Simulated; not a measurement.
# LaSb (rocksalt): how the settings move a single-point run, part 2 of 2

Question: which choices in the input matter for LaSb (rocksalt)?

Reference level DFT PBE, scalar-relativistic, plane waves, PAW. Earlier steps stand in the parts before.

## Step 4: Variant: accuracy high

The input, input.yaml:

```yaml
crystal:
  lattice:
    - [0.0, 3.2449990147, 3.2449990147]
    - [3.2449990147, 0.0, 3.2449990147]
    - [3.2449990147, 3.2449990147, 0.0]
  atoms:
    - { symbol: La, position: [0.5, 0.5, 0.5] }
    - { symbol: Sb, position: [0.0, 0.0, 0.0] }
basis:
  ecutwfc: 420
  ecutrho_ratio: 4
kpoints:
  mp_grid: { grid: [6, 6, 6] }
hamiltonian:
  xc: pbe
scf:
  occupations: { method: gaussian, width: 0.05 }
output:
  forces: true
  stress: true
  write_density: true
  write_potential: true
  elf: true
  volumetric_format: npy
accuracy: high
```

On the command line:

```bash
$ dft run input.yaml --threads 4 --pin off --max-ram 6144MiB --backend cpu --events-out ev --progress --plain --runs-dir out
```

Log:

```text
Warning: RAYON_NUM_THREADS=4 ignored (pool sized by the plan → 4); use --threads N
Engine: dft, x86_64-unknown-linux-gnu
Pseudopotentials: kind: paw
Pseudopotential: La, paw, valence charge 11, recommended cutoff 420 eV (normal), La.paw
Pseudopotential: Sb, paw, valence charge 15, recommended cutoff 420 eV (normal), Sb.paw
Functional definition: PBE
  parameter kappa = 0.804
  parameter beta = 0.06672455060314922
  exchange = pbe_x(kappa = kappa, mu = beta*pi^2/3)
  correlation = pbe_c(beta = beta)
Crystal: 2 atoms, lattice volume = 68.340 Å³
Basis set: ecut = 420 eV, 1363 PW (Γ), exchange–correlation on 72×72×72 points (8 copies of the dense FFT grid, shifted against one another)
Bands: 17, of which v1, the nominal top of the filled ones, is band 13 counted from 1 (12 counted from 0)
Symmetry: 48 space group operations
Space group: Fm-3m (ITA 225), of the structure as read, at distance tolerance 4.1e-5 Å
k-points: 16 of 216
Non-local potential: La, projectors of the file, l = 0: 3, l = 1: 2, l = 2: 2, l = 3: 3
Non-local potential: Sb, projectors of the file, l = 0: 2, l = 1: 2, l = 2: 2, l = 3: 2
PAW form: soft (Blöchl's): semilocal exchange-correlation on the pseudo side does not see the compensation charge
PAW one-centre angular grid: La, 590 points (default); XC on 64 Gauss nodes
PAW one-centre angular grid: Sb, 590 points (default); XC on 64 Gauss nodes
Initial density: superposition of atomic densities (neutral atoms: chi_scale 0, normalization atom), corrected by the library's trained network
Initial wavefunctions: pseudopotential atomic-orbital guess
Functional: x = pbe(κ = 0.804, μ = 0.2195149727645171), c = pbe(β = 0.06672455060314922)
SCF iter   1: F=—  HF=-12737.123168 eV  |F-HF|=—  |Δ(HF+E_count)|=         —  Δρ=1.44e-3  dr2=3.25e-3  ethr=1.77e-3  ⟨swp⟩=5.4  Hψ=1230  notcnv=0
preconditioner: auto → none  [insulator: Δε(μ)=0.219 eV  Ē_g=10.639 eV  σ=0.050 eV  W_gap=1.00  n_scr=14 (ndim 8)  ℏωp=16.8 eV  f_vac=0.000  D(μ)=0.01/eV (n_scr^D=0)  ε∞_Penn≈3.5]
SCF iter   2: F=—  HF=-12737.122015 eV  |F-HF|=—  |Δ(HF+E_count)|=   1.15e-3  Δρ=1.06e-3  dr2=1.52e-3  ethr=1.25e-5  ⟨swp⟩=2.8  Hψ=744  notcnv=0  defer=1
SCF iter   3: F=—  HF=-12737.121558 eV  |F-HF|=—  |Δ(HF+E_count)|=   4.57e-4  Δρ=3.78e-4  dr2=6.01e-5  ethr=5.83e-6  ⟨swp⟩=2.9  Hψ=515  notcnv=0  defer=1
SCF iter   4: F=—  HF=-12737.121658 eV  |F-HF|=—  |Δ(HF+E_count)|=   9.99e-5  Δρ=3.12e-4  dr2=1.02e-4  ethr=2.31e-7  ⟨swp⟩=3.3  Hψ=583  notcnv=0  defer=1
SCF iter   5: F=—  HF=-12737.121619 eV  |F-HF|=—  |Δ(HF+E_count)|=   3.91e-5  Δρ=7.99e-5  dr2=7.37e-6  ethr=2.31e-7  ⟨swp⟩=2.0  Hψ=460  notcnv=0  defer=1
SCF iter   6: F=—  HF=-12737.121617 eV  |F-HF|=—  |Δ(HF+E_count)|=   2.48e-6  Δρ=2.16e-5  dr2=3.39e-7  ethr=2.84e-8  ⟨swp⟩=2.4  Hψ=449  notcnv=0  defer=1
iter 7 met the thresholds in force, and the SCF goes on for the forces or the stress (scf.convergence.dr2_threshold)
SCF iter   7: F=-12737.121617 eV  HF=-12737.121617 eV  |F-HF|=8.42e-8  |Δ(HF+E_count)|=   1.05e-7  Δρ=9.54e-6  dr2=8.52e-8  ethr=3.85e-10  ⟨swp⟩=9.8  Hψ=2015  notcnv=0
SCF iter   8: F=—  HF=-12737.121617 eV  |F-HF|=—  |Δ(HF+E_count)|=   3.30e-8  Δρ=5.55e-7  dr2=2.54e-10  ethr=3.28e-10  ⟨swp⟩=2.0  Hψ=461  notcnv=0
SCF iter   9: F=-12737.121617 eV  HF=-12737.121617 eV  |F-HF|=1.82e-12  |Δ(HF+E_count)|=  2.00e-11  Δρ=5.59e-8  dr2=2.09e-12  ethr=1.00e-12  ⟨swp⟩=6.8  Hψ=1393  notcnv=0
SCF 1 converged in 9 iterations: F = -12737.121617 eV  dr2 = 2.09e-12
SCF converged after 9 iterations
Free energy (F): -12737.121617 eV
Harris-Foulkes:  -12737.121617 eV  (|F-HF|=1.82e-12)
Internal energy: -12737.121589 eV  (E = F + TS)
E sigma→0 (E₀):  -12737.121603 eV
Entropy (-TS):   -0.000027 eV (-0.014 meV/atom)
Fermi energy:    9.569797 eV
--- Per-component energies (eV) ---
  E_band       = -212.910810
  E_kinetic    = 399.504519
  E_local      = -2064.550156  (includes V_loc(G=0)·N_el)
  E_nonlocal   = 459.068008
  E_hartree    = 899.289349
  E_xc         = -278.010345
  E_vxc        = -244.184344  (∫ρ·V_xc dr)
  E_paw        = -9993.613558  (= ΣΔE_a)
  E_vpaw       = -561.327613  (= ΣTr[D̂ρ^β])
  E_aug_tail   = -0.000002  (compensation charges beyond the density's cutoff)
  E_ewald      = -2158.809406
  E_smearing   = -0.000027  (= −TS)
  E_closure    = -0.000000  (closes the sum)
  Σ components = -12737.121617   (vs F -12737.121617, Δ=0.00e0)
--- Forces (eV/Å), atoms counted from 1 ---
  atom   1  La     0.00000000    -0.00000000     0.00000000
  atom   2  Sb    -0.00000000     0.00000000     0.00000000
  max |Σ_I F_I| component: 1.27e-29 eV/Å
--- Stress (GPa, compression-positive) ---
        1.597903      -0.000000       0.000000
        0.000000       1.597903      -0.000000
       -0.000000       0.000000       1.597903
  P = ⅓ Tr σ = 1.5979 GPa (15.979 kbar)
--- Band table (eV; the first three rows and the last of 16) ---
  k-point 0: bands = ["-22.8649", "-17.9889", "-17.9889", "-17.9609", "-17.9609", "-17.9609", "-6.4840", "-6.4840", "-6.4840", "0.7138", "9.8542", "9.8542", "9.8542", "10.9376", "10.9376", "10.9376", "11.5767"]
  k-point 1: bands = ["-22.8603", "-17.9894", "-17.9894", "-17.9608", "-17.9605", "-17.9605", "-6.5742", "-6.4853", "-6.4853", "1.0010", "8.6592", "9.1285", "9.1285", "11.0006", "11.2148", "11.2148", "11.7743"]
  k-point 2: bands = ["-22.8511", "-17.9903", "-17.9903", "-17.9605", "-17.9597", "-17.9597", "-6.7439", "-6.4878", "-6.4878", "1.6452", "7.1118", "8.3118", "8.3118", "11.2244", "11.5926", "11.5926", "11.8529"]
  k-point 15: bands = ["-22.8441", "-17.9889", "-17.9821", "-17.9609", "-17.9589", "-17.9578", "-6.6922", "-6.6187", "-6.5912", "1.4986", "8.1774", "8.2070", "8.4821", "10.7921", "11.6291", "11.7750", "11.8048"]
```

Run time: 0.72 s. Hardware: 4 threads of Intel Xeon Platinum 8488C (Sapphire Rapids), shared host; peak memory 0.45 GiB.

Changing the accuracy level leaves the energy as it was (0.0 meV/atom).

## Step 5: Variant: scf.algorithm direct_min

The input, input.yaml:

```yaml
crystal:
  lattice:
    - [0.0, 3.2449990147, 3.2449990147]
    - [3.2449990147, 0.0, 3.2449990147]
    - [3.2449990147, 3.2449990147, 0.0]
  atoms:
    - { symbol: La, position: [0.5, 0.5, 0.5] }
    - { symbol: Sb, position: [0.0, 0.0, 0.0] }
basis:
  ecutwfc: 420
  ecutrho_ratio: 4
kpoints:
  mp_grid: { grid: [6, 6, 6] }
hamiltonian:
  xc: pbe
scf:
  occupations: { method: gaussian, width: 0.05 }
  algorithm: direct_min
output:
  forces: true
  stress: true
  write_density: true
  write_potential: true
  elf: true
  volumetric_format: npy
```

On the command line:

```bash
$ dft run input.yaml --threads 4 --pin off --max-ram 6144MiB --backend cpu --events-out ev --progress --plain --runs-dir out
```

Log:

```text
Warning: RAYON_NUM_THREADS=4 ignored (pool sized by the plan → 4); use --threads N
Engine: dft, x86_64-unknown-linux-gnu
Pseudopotentials: kind: paw
Pseudopotential: La, paw, valence charge 11, recommended cutoff 420 eV (normal), La.paw
Pseudopotential: Sb, paw, valence charge 15, recommended cutoff 420 eV (normal), Sb.paw
Functional definition: PBE
  parameter kappa = 0.804
  parameter beta = 0.06672455060314922
  exchange = pbe_x(kappa = kappa, mu = beta*pi^2/3)
  correlation = pbe_c(beta = beta)
Crystal: 2 atoms, lattice volume = 68.340 Å³
Basis set: ecut = 420 eV, 1363 PW (Γ), exchange–correlation on 64×64×64 points (8 copies of the dense FFT grid, shifted against one another)
Bands: 17, of which v1, the nominal top of the filled ones, is band 13 counted from 1 (12 counted from 0)
Symmetry: 48 space group operations
Space group: Fm-3m (ITA 225), of the structure as read, at distance tolerance 4.1e-5 Å
k-points: 16 of 216
Non-local potential: La, projectors of the file, l = 0: 3, l = 1: 2, l = 2: 2, l = 3: 3
Non-local potential: Sb, projectors of the file, l = 0: 2, l = 1: 2, l = 2: 2, l = 3: 2
PAW form: soft (Blöchl's): semilocal exchange-correlation on the pseudo side does not see the compensation charge
PAW one-centre angular grid: La, 590 points (default); XC on 64 Gauss nodes
PAW one-centre angular grid: Sb, 590 points (default); XC on 64 Gauss nodes
Initial density: superposition of atomic densities (neutral atoms: chi_scale 0, normalization atom), corrected by the library's trained network
Initial wavefunctions: pseudopotential atomic-orbital guess
Functional: x = pbe(κ = 0.804, μ = 0.2195149727645171), c = pbe(β = 0.06672455060314922)
SCF iter   1: F=—  HF=-12737.120517 eV  |F-HF|=—  |Δ(HF+E_count)|=         —  Δρ=1.15e-3  dr2=1.98e-3  ethr=1.77e-3  ⟨swp⟩=5.9  Hψ=1263  notcnv=0
preconditioner: auto → none  [insulator: Δε(μ)=0.219 eV  Ē_g=10.640 eV  σ=0.050 eV  W_gap=1.00  n_scr=14 (ndim 8)  ℏωp=16.8 eV  f_vac=0.000  D(μ)=0.01/eV (n_scr^D=0)  ε∞_Penn≈3.5]
SCF iter   2: F=—  HF=-12737.123397 eV  |F-HF|=—  |Δ(HF+E_count)|=   2.88e-3  Δρ=1.79e-3  dr2=5.55e-3  ethr=7.60e-6  ⟨swp⟩=7.2  Hψ=1167  notcnv=0  defer=10
iter 3 solved again at ethr=2.80e-7 eV; its pass at ethr=7.60e-6 eV (dr2=7.29e-5 eV) is discarded
SCF iter   3: F=—  HF=-12737.121657 eV  |F-HF|=—  |Δ(HF+E_count)|=   1.74e-3  Δρ=2.95e-4  dr2=9.49e-5  ethr=2.80e-7  ⟨swp⟩=4.4  Hψ=1477  notcnv=0
eigensolver tolerance schedule calibrated: the retry pair's looser diagonalisation under-reported the residual by θ = 0.23 (0.16/decade); ethr = c·dr2/N_el runs at the constant in force after the calibration composes with the one it found (an armed cap, an earlier calibration), c = 3.8e-2
SCF iter   4: F=—  HF=-12737.121617 eV  |F-HF|=—  |Δ(HF+E_count)|=   3.99e-5  Δρ=4.21e-5  dr2=7.45e-7  ethr=1.39e-7  ⟨swp⟩=2.4  Hψ=501  notcnv=0
SCF iter   5: F=—  HF=-12737.121617 eV  |F-HF|=—  |Δ(HF+E_count)|=   1.37e-7  Δρ=7.27e-6  dr2=9.38e-8  ethr=1.09e-9  ⟨swp⟩=5.8  Hψ=927  notcnv=0
SCF iter   6: F=-12737.121617 eV  HF=-12737.121617 eV  |F-HF|=1.63e-8  |Δ(HF+E_count)|=   2.03e-8  Δρ=3.31e-6  dr2=1.85e-8  ethr=1.38e-10  ⟨swp⟩=5.6  Hψ=715  notcnv=0
SCF 1 converged in 6 iterations: F = -12737.121617 eV  dr2 = 1.85e-8
  Residual-converged pass: ⟨swp⟩=7.6  Hψ=1375  notcnv=0  max |occ|·‖R‖ = 9.0e-9 eV (tolerance 1.0e-8 eV)  dr2=1.92e-8  dr2_onsite=8.14e-10  max |Δocc| = 4.7e-12
SCF converged after 6 iterations
Stability not checked: this state was not tested for a lower state beside it, because a direct minimisation reached the state, and no test of it is asked (direct_minimisation; see scf.lower_state_search)
Free energy (F): -12737.121617 eV
Harris-Foulkes:  -12737.121617 eV  (|F-HF|=1.63e-8)
Internal energy: -12737.121589 eV  (E = F + TS)
E sigma→0 (E₀):  -12737.121603 eV
Entropy (-TS):   -0.000027 eV (-0.014 meV/atom)
Fermi energy:    9.569791 eV
--- Per-component energies (eV) ---
  E_band       = -212.910305
  E_kinetic    = 399.504780
  E_local      = -2064.549401  (includes V_loc(G=0)·N_el)
  E_nonlocal   = 459.068562
  E_hartree    = 899.288104
  E_xc         = -278.010286
  E_vxc        = -244.184258  (∫ρ·V_xc dr)
  E_paw        = -9993.613940  (= ΣΔE_a)
  E_vpaw       = -561.327931  (= ΣTr[D̂ρ^β])
  E_aug_tail   = -0.000002  (compensation charges beyond the density's cutoff)
  E_ewald      = -2158.809406
  E_smearing   = -0.000027  (= −TS)
  E_closure    = -0.000000  (closes the sum)
  Σ components = -12737.121617   (vs F -12737.121617, Δ=0.00e0)
--- Forces (eV/Å), atoms counted from 1 ---
  atom   1  La     0.00000000    -0.00000000     0.00000000
  atom   2  Sb     0.00000000    -0.00000000     0.00000000
  max |Σ_I F_I| component: 3.63e-29 eV/Å
--- Stress (GPa, compression-positive) ---
        1.597783      -0.000000       0.000000
       -0.000000       1.597783      -0.000000
        0.000000       0.000000       1.597783
  P = ⅓ Tr σ = 1.5978 GPa (15.978 kbar)
--- Band table (eV; the first three rows and the last of 16) ---
  k-point 0: bands = ["-22.8650", "-17.9888", "-17.9888", "-17.9608", "-17.9608", "-17.9608", "-6.4841", "-6.4841", "-6.4841", "0.7138", "9.8542", "9.8542", "9.8542", "10.9376", "10.9376", "10.9376", "11.5766"]
  k-point 1: bands = ["-22.8604", "-17.9892", "-17.9892", "-17.9607", "-17.9604", "-17.9604", "-6.5743", "-6.4854", "-6.4854", "1.0010", "8.6592", "9.1285", "9.1285", "11.0005", "11.2148", "11.2148", "11.7741"]
  k-point 2: bands = ["-22.8512", "-17.9902", "-17.9902", "-17.9604", "-17.9596", "-17.9596", "-6.7440", "-6.4879", "-6.4879", "1.6452", "7.1118", "8.3119", "8.3119", "11.2243", "11.5925", "11.5925", "11.8527"]
  k-point 15: bands = ["-22.8443", "-17.9887", "-17.9820", "-17.9608", "-17.9588", "-17.9577", "-6.6923", "-6.6188", "-6.5913", "1.4987", "8.1774", "8.2070", "8.4822", "10.7921", "11.6289", "11.7748", "11.8046"]
```

It took 1.1 s on 4 threads of Intel Xeon Platinum 8488C (Sapphire Rapids), shared host; peak memory 0.43 GiB.

Same state: the changed solver leaves the energy within 0.5 meV/atom.

## Step 6: Side by side

What follows sums up all 2 parts.

| run | ending | energy change | pressure (GPa) | gap (eV) | force (eV/Å) | cycles | time |
| --- | --- | --- | --- | --- | --- | --- | --- |
| reference | converged | 0 | 1.6 | 0.00 | 0.00 | 7 | 2 s |
| 1: ecutwfc 29.4 Ry, mp_grid.grid [5, 5, 5], preconditioner kerker_dos | converged | +6.1 meV/atom | 1.6 | 0.00 | 0.00 | 6 | 0.41 s |
| 2: accuracy high | converged | 0.0 meV/atom | 1.6 | 0.00 | 0.00 | 9 | 0.72 s |
| 3: scf.algorithm direct_min | converged | 0.0 meV/atom | 1.6 | 0.00 | 0.00 | 6 | 1.1 s |

Times don't compare one to one where runs were asked for different outputs or read a saved state (see the inputs); cycles may leave out searches for a lower state.

Residual by cycle in the longest SCF loop of each run; runs are numbered as in the table. The quantity is the density residual dr2, in eV.

| cycle | reference | run 1 | run 2 | run 3 |
| --- | --- | --- | --- | --- |
| 1 | 0.00325 | 0.00306 | 0.00325 | 0.00198 |
| 2 | 0.00152 | 1.2e-4 | 0.00152 | 0.00555 |
| 3 | 6.0e-5 | 2.8e-5 | 6.0e-5 | 9.5e-5 |
| 4 | 1.0e-4 | 5.4e-6 | 1.0e-4 | 7.4e-7 |
| 5 | 7.3e-6 | 1.7e-7 | 7.4e-6 | 9.4e-8 |
| 6 | 3.4e-7 | 1.6e-9 | 3.4e-7 | 1.9e-8 |
| 7 | 8.8e-8 | - | 8.5e-8 | - |
| 8 | - | - | 2.5e-10 | - |
| 9 | - | - | 2.1e-12 | - |

Of the converged runs whose energies compare with the reference's, «ecutwfc 29.4 Ry, mp_grid.grid [5, 5, 5], preconditioner kerker_dos» moves the energy most (+6.1 meV/atom). Run 1 ran under the cutoff that the potentials recommend, as the log warns, so basis error is mixed into its values.
